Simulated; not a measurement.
# AcSi (rocksalt): response to moved atoms and strain

How does AcSi (rocksalt) push back when it is distorted? Each run changes the relaxed cell in one way. The cell was built by placing the elements on the sites of a structure type; the runs don't test whether it is the stable form.

Program: an electronic-structure code. Level of theory: DFT PBEsol, scalar-relativistic, plane waves, PAW. These are calculated values, not measurements.

2 further runs of the same task are left out: 1 that didn't finish, 1 set aside as unsound or not needed.

## 1. Starting point

The structure is cubic, space group Fm-3m (No. 225). The conventional cell has a = 6.376 Å, b = 6.376 Å, c = 6.376 Å, α = 90.00°, β = 90.00°, γ = 90.00°. Around Ac (site symmetry m-3m) lie 6 Si at 3.19 Å. Si (site symmetry m-3m) has 6 Ac at 3.19 Å as nearest neighbours.

As a file:

```cif
data_structure
_symmetry_space_group_name_H-M 'P 1'
_symmetry_Int_Tables_number 1
_cell_length_a 4.5087
_cell_length_b 4.5087
_cell_length_c 4.5087
_cell_angle_alpha 60.000
_cell_angle_beta 60.000
_cell_angle_gamma 60.000
_cell_volume 64.81
loop_
_atom_site_label
_atom_site_type_symbol
_atom_site_fract_x
_atom_site_fract_y
_atom_site_fract_z
_atom_site_occupancy
Ac1 Ac 0.50000 0.50000 0.50000 1
Si1 Si 0.00000 0.00000 0.00000 1
```

This cell comes from an earlier session at PBEsol: 32.404 Å³/atom at 0.02 GPa, on a 8×8×8 mesh.

The changes: atom 1 (Ac) moved 0.08 Å along z; strain e4 = +0.02, atoms carried along.

## 2. Atom 1 (Ac) moved 0.08 Å along z

File input.yaml:

```yaml
crystal:
  lattice:
    - [0.0, 3.1881206557, 3.1881206557]
    - [3.1881206557, 0.0, 3.1881206557]
    - [3.1881206557, 3.1881206557, 0.0]
  atoms:
    - { symbol: Ac, position: [0.5125465766, 0.5125465766, 0.4874534234] }
    - { symbol: Si, position: [0.0, 0.0, 0.0] }
basis:
  ecutwfc: 600
  ecutrho_ratio: 5
kpoints:
  mp_grid: { grid: [8, 8, 8] }
hamiltonian:
  xc: pbesol
scf:
  occupations: { method: gaussian, width: 0.05 }
output:
  forces: true
  stress: true
  eigenvalues: true
  write_density: true
  write_potential: true
  elf: true
  volumetric_format: npy
```

Run with:

```sh
$ dft run input.yaml --threads 4 --pin off --max-ram 4096MiB --backend cpu --events-out ev --progress --plain --runs-dir out
```

What it wrote, shortened:

```text
Warning: RAYON_NUM_THREADS=4 ignored (pool sized by the plan → 4); use --threads N
[...]
Pseudopotentials: kind: paw
Pseudopotential: Ac, paw, valence charge 21, recommended cutoff 590 eV (normal), Ac.paw
Pseudopotential: Si, paw, valence charge 4, recommended cutoff 420 eV (normal), Si.paw
Functional definition: PBEsol
[...]
Crystal: 2 atoms, lattice volume = 64.809 Å³
Basis set: ecut = 600 eV, 2109 PW (Γ), exchange–correlation on 90×90×90 points (8 copies of the dense FFT grid, shifted against one another)
Bands: 17, of which v1, the nominal top of the filled ones, is band 13 counted from 1 (12 counted from 0)
Symmetry: 8 space group operations
Space group: I4mm (ITA 107), of the structure as read, at distance tolerance 4.0e-5 Å
k-points: 59 of 512 (time reversal used)
[...]
SCF iter   1: F=—  HF=-16480.409861 eV  |F-HF|=—  |Δ(HF+E_count)|=         —  Δρ=1.55e-2  dr2=1.78e-1  ethr=3.10e-3  ⟨swp⟩=8.8  Hψ=6897  notcnv=0
[...]
SCF iter   7: F=-16480.386515 eV  HF=-16480.386515 eV  |F-HF|=3.88e-9  |Δ(HF+E_count)|=   1.99e-8  Δρ=4.34e-6  dr2=7.06e-9  ethr=4.00e-10  ⟨swp⟩=13.6  Hψ=8357  notcnv=0
[...]
SCF converged after 7 iterations
Free energy (F): -16480.386515 eV
[...]
E sigma→0 (E₀):  -16480.384543 eV
Entropy (-TS):   -0.003944 eV (-1.972 meV/atom)
Fermi energy:    9.495312 eV
[...]
--- Forces (eV/Å), atoms counted from 1 ---
  atom   1  Ac     0.00000000     0.00000000    -0.23714090
  atom   2  Si     0.00000000     0.00000000     0.23716104
[...]
--- Stress (GPa, compression-positive) ---
       -0.027808       0.000000       0.000000
        0.000000      -0.027808       0.000000
        0.000000       0.000000       0.227815
  P = ⅓ Tr σ = 0.0574 GPa (0.574 kbar)
--- Band table (eV; the first three rows and the last of 59) ---
  k-point 0: bands = ["-63.8433", "-63.8432", "-63.8432", "-63.8301", "-63.8299", "-24.7176", "-4.2938", "-4.2883", "-4.2883", "2.2928", "10.6373", "10.6373", "10.6547", "11.4032", "11.4454", "11.4454", "12.3857"]
[...]
```

Wall time 3.6 s (4 threads of Arm Neoverse V2, shared host); peak memory 0.52 GiB.

Read off: volume 32.404 Å³/atom, pressure 0.06 GPa, metallic.

Forces on the atoms, as numbers:

```tsv
atom	x (eV/Å)	y (eV/Å)	z (eV/Å)
Ac1	0.000	0.000	-0.237
Si2	0.000	0.000	0.237
```

The maps below are laid out on this run's own conventional cell (a, b, c = 4.509, 4.509, 6.376 Å).

Density in a lattice plane of the grid's cell (edges 4.51 and 6.38 Å, at 0.000 of the third edge), which holds Ac and Si.

Ten even steps from '0' (-0.62 e/Å³) to '9' (27.61 e/Å³):
```
0000000000000000
0000000000000000
0000000000000000
0000000000000000
0000000000000000
0000000000000000
0000000000000000
1100000000000000
3310000000000012
9330000000000025
6410000000000013
2100000000000001
0000000000000000
0000000000000000
0000000000000000
0000000000000000
0000000000000000
0000000000000000
0000000000000000
0000000000000000
```
Columns run along the first of these edges and rows up along the second, over one cell in 16 and 20 even steps from the bottom left corner. Atoms in the plane (fractional): Ac at (0.00, 0.49), Si at (0.00, 0.00).

ELF in the same plane.

Ten even steps from ' ' (0.01) to '@' (0.81):
```
++++##@@@@%%++::..::++%%@@@@##++
##%%@@@@@@##==::..::==##@@@@@@%%
@@@@@@@@%%**==::..::==**%%@@@@@@
%%####**++==--::::::--==++**####
------::::::::::::::::::::::----
==--::........::::::........::--
%%##**==..  ....::....  ..==**##
####%%##==..  ..::..  ..==##%%##
..--##%%**::  ......  ::**%%##--
    ==%%##--..........--##%%==  
  ..**%%##::  ......  ::##%%**..
==++%%%%++..  ......  ..++%%%%**
%%%%%%**::    ......    ::**%%%%
**++==::..  ....::....  ..::==++
--::::::....::::::::::....::::::
##******++==--::::::--==++******
@@@@@@@@%%**==::::::==**%%@@@@@@
##%%@@@@@@##++--::--++##@@@@@@%%
++++##@@@@%%++::..::++%%@@@@##++
##++**@@@@%%++::..::++%%@@@@**++
```
Columns run along the first of these edges and rows up along the second, over one cell in 16 and 20 even steps from the bottom left corner. Atoms in the plane (fractional): Ac at (0.00, 0.49), Si at (0.00, 0.00).

Both are smooth fields of the valence electrons: close to the nuclei they are not physical.

Maxima of ELF outside the ion cores: 0.82 in the shell around Si, 1.0 Å from Si.

## 3. Strain e4 = +0.02, atoms carried along

File input.yaml:

```yaml
crystal:
  lattice:
    - [0.0, 3.2200018623, 3.2200018623]
    - [3.1881206557, 0.0318812066, 3.1881206557]
    - [3.1881206557, 3.1881206557, 0.0318812066]
  atoms:
    - { symbol: Ac, position: [0.5, 0.5, 0.5] }
    - { symbol: Si, position: [0.0, 0.0, 0.0] }
basis:
  ecutwfc: 600
  ecutrho_ratio: 5
kpoints:
  mp_grid: { grid: [8, 8, 8] }
hamiltonian:
  xc: pbesol
scf:
  occupations: { method: gaussian, width: 0.05 }
output:
  forces: true
  stress: true
  eigenvalues: true
```

Run with:

```sh
$ dft run input.yaml --threads 4 --pin off --max-ram 4096MiB --backend cpu --events-out ev --progress --plain --runs-dir out
```

What it wrote, shortened:

```text
Warning: RAYON_NUM_THREADS=4 ignored (pool sized by the plan → 4); use --threads N
[...]
Pseudopotentials: kind: paw
Pseudopotential: Ac, paw, valence charge 21, recommended cutoff 590 eV (normal), Ac.paw
Pseudopotential: Si, paw, valence charge 4, recommended cutoff 420 eV (normal), Si.paw
Functional definition: PBEsol
[...]
Crystal: 2 atoms, lattice volume = 64.802 Å³
Basis set: ecut = 600 eV, 2137 PW (Γ), exchange–correlation on 90×90×90 points (8 copies of the dense FFT grid, shifted against one another)
Bands: 17, of which v1, the nominal top of the filled ones, is band 13 counted from 1 (12 counted from 0)
Symmetry: 8 space group operations
Space group: Immm (ITA 71), of the structure as read, at distance tolerance 4.0e-5 Å
k-points: 95 of 512
[...]
SCF iter   1: F=—  HF=-16480.416847 eV  |F-HF|=—  |Δ(HF+E_count)|=         —  Δρ=1.54e-2  dr2=1.73e-1  ethr=3.10e-3  ⟨swp⟩=8.9  Hψ=11290  notcnv=0
[...]
SCF iter   7: F=-16480.395637 eV  HF=-16480.395637 eV  |F-HF|=1.76e-9  |Δ(HF+E_count)|=   7.76e-9  Δρ=3.22e-6  dr2=3.93e-9  ethr=4.00e-10  ⟨swp⟩=9.0  Hψ=9233  notcnv=0
[...]
SCF converged after 7 iterations
Free energy (F): -16480.395637 eV
[...]
E sigma→0 (E₀):  -16480.393463 eV
Entropy (-TS):   -0.004348 eV (-2.174 meV/atom)
Fermi energy:    9.503264 eV
[...]
--- Forces (eV/Å), atoms counted from 1 ---
  atom   1  Ac     0.00000000    -0.00000000    -0.00000000
  atom   2  Si     0.00000000     0.00000000     0.00000000
[...]
--- Stress (GPa, compression-positive) ---
        0.051518       0.000000      -0.000000
        0.000000      -0.006194      -0.018798
       -0.000000      -0.018798      -0.006194
  P = ⅓ Tr σ = 0.0130 GPa (0.130 kbar)
--- Band table (eV; the first three rows and the last of 95) ---
  k-point 0: bands = ["-63.8433", "-63.8430", "-63.8419", "-63.8294", "-63.8290", "-24.7165", "-4.2973", "-4.2873", "-4.2776", "2.2945", "10.6500", "10.6853", "10.7248", "11.3092", "11.3949", "11.4967", "12.3873"]
[...]
```

Wall time 2.6 s (4 threads of Arm Neoverse V2, shared host); peak memory 0.6 GiB.

Read off: volume 32.401 Å³/atom, pressure 0.01 GPa, a metal on this mesh.

## 4. Results

| change | change of free energy (meV/atom) | largest force (eV/Å) | largest change of stress (GPa) |
| --- | --- | --- | --- |
| atom 1 (Ac) moved 0.08 Å along z | 4.62 | 0.237 | 0.21 |
| strain e4 = +0.02, atoms carried along | 0.06 | 0.000 | 0.03 |

Moving atom 1 by 0.08 Å meets a restoring force of 0.237 eV/Å along the move, a force constant of about 3.0 eV/Å². Under e4 = +0.02 the matching stress changes by -0.02 GPa (compression positive), while the largest change is +0.03 GPa in component xx. The response isn't the plain linear one, so no stiffness is quoted. No change lowers the energy by more than 0.5 meV/atom; other distortions weren't tried. Spin–orbit coupling is left out, though the cell holds Ac; in elements this heavy it can shift levels and gaps by tenths of an eV.
